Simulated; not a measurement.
# H7NSeSi2: vertical energies of changing the electron count from a Python script

What does it cost to change the electron count of H7NSeSi2? The task is vertical energies of changing the electron count, for H7NSeSi2.

Program: the Python package of the program. Level of theory: PBE0/def2-SVP. These are calculated values, not measurements.

### Step 1. The structure

Bond lengths: N1–Si2 1.728 Å, Si2–Si3 2.211 Å, Si2–Se4 2.225 Å, N1–H5 1.030 Å, N1–H6 1.089 Å, Si2–H7 1.493 Å, Si3–H8 1.493 Å, Si3–H9 1.474 Å, Si3–H10 1.507 Å, Se4–H11 1.485 Å. Angles (14 of 16 angles, heavy atoms first): N1–Si2–Si3 108.5°, N1–Si2–Se4 111.7°, Si3–Si2–Se4 109.0°, N1–Si2–H7 109.4°, Si3–Si2–H7 109.3°, Se4–Si2–H7 108.9°, Si2–N1–H5 111.0°, Si2–N1–H6 109.5°, Si2–Si3–H8 109.7°, Si2–Si3–H9 112.2°, Si2–Si3–H10 110.3°, Si2–Se4–H11 93.5°, H5–N1–H6 103.1°, H8–Si3–H9 111.4°.

h7nsesi2.xyz, read by the script:

```xyz
11

N    -0.87900    1.64510   -0.41380
Si   -0.05410    0.13890   -0.60850
Si    0.59720   -0.56650    1.38290
Se   -1.36420   -1.40520   -1.53050
H    -0.23820    2.37610   -0.07220
H    -1.18340    2.02110   -1.38920
H     1.14350    0.33840   -1.47670
H     1.38510   -1.82570    1.23720
H    -0.53560   -0.74550    2.30850
H     1.52780    0.43630    2.01500
H    -0.33350   -2.47010   -1.43210
```

### Step 2. The code

ip_h7nsesi2.py

```python
'''Vertical ionisation energy of H7NSeSi2.'''

import logging
import sys

import dft as az

logging.basicConfig(stream=sys.stdout, format='%(levelname)s %(message)s')
log = logging.getLogger('h7nsesi2')
log.setLevel(logging.INFO)


def energy_of(molecule, charge=0, unpaired=0):
    calc = (
        molecule.calculation()
        .basis(gaussian='def2-SVP')
        .functional('pbe0')
    )
    if charge:
        calc = calc.charge(charge)
    if unpaired:
        calc = calc.spin('collinear', total=unpaired)
    return calc.run(threads=1, backend='cpu').report['free_energy_ev']


def main() -> None:
    system = az.Crystal.molecule_from_extxyz('h7nsesi2.xyz')

    # total-energy differences at one geometry
    parent = energy_of(system, 0, 0)
    cation = energy_of(system, 1, 1)
    log.info(f'E(N)   = {parent:.5f} eV')
    log.info(f'E(N-1) = {cation:.5f} eV  (1 unpaired)')
    log.info(f'vertical ionisation energy {cation - parent:.3f} eV')


if __name__ == '__main__':
    main()
```

### Step 3. The calls as engine input

The engine receives this input (first run):

```yaml
crystal:
  periodic: [false, false, false]
  atoms:
    - { symbol: "N", position_ang: [-0.879, 1.6451, -0.4138] }
    - { symbol: Si, position_ang: [-0.0541, 0.1389, -0.6085] }
    - { symbol: Si, position_ang: [0.5972, -0.5665, 1.3829] }
    - { symbol: Se, position_ang: [-1.3642, -1.4052, -1.5305] }
    - { symbol: H, position_ang: [-0.2382, 2.3761, -0.0722] }
    - { symbol: H, position_ang: [-1.1834, 2.0211, -1.3892] }
    - { symbol: H, position_ang: [1.1435, 0.3384, -1.4767] }
    - { symbol: H, position_ang: [1.3851, -1.8257, 1.2372] }
    - { symbol: H, position_ang: [-0.5356, -0.7455, 2.3085] }
    - { symbol: H, position_ang: [1.5278, 0.4363, 2.015] }
    - { symbol: H, position_ang: [-0.3335, -2.4701, -1.4321] }
basis:
  gaussian:
    orbitals: def2-SVP
hamiltonian:
  xc: pbe0
```

### Step 4. Running it

Started as:

```bash
$ python ip_h7nsesi2.py
```

The log of the run:

```text
INFO E(N)   = -82679.45822 eV
INFO E(N-1) = -82670.66410 eV  (1 unpaired)
INFO vertical ionisation energy 8.794 eV
```

It took 16 s on 1 thread of Arm Neoverse V2, shared host; peak memory 0.45 GiB.

### Step 5. What changed from run to run

The engine's inputs for the other runs:

Run 2, against run 1:

```diff
@@ -19,0 +20,4 @@
+magnetization:
+  spin_polarized: true
+  initial_magnetization: 1.0
+total_charge: 1.0
```

### Step 6. What each run gave

One row for each of the 2 runs:

| run | system | unpaired or total moment | energy (eV) | <S²> | SCF cycles | CPU time (s) |
| --- | --- | --- | --- | --- | --- | --- |
| 1 | H7NSeSi2 | not set | -82679.4582 | 0.00 | 16 | 4.3 |
| 2 | H7NSeSi2, charge +1 | 1 | -82670.6641 | 0.76 | 31 | 11 |

Totals carry meaning only in balanced differences at one level of theory.

### Step 7. Summary of results

| quantity | value |
| --- | --- |
| vertical ionisation energy | 8.794 eV |
| runs compared | 2 |

**Reading.** The ionisation energy is a difference of two total energies at the neutral geometry. At this unrelaxed geometry removing an electron costs 8.79 eV. The geometry is a force-field or estimated start, not a minimum of this method, and the basis set is short of its limit. All parts are taken at fixed geometry, without zero-point energy. At an unrelaxed start these energies can be a whole eV from those at the minimum, and a small affinity can change sign.
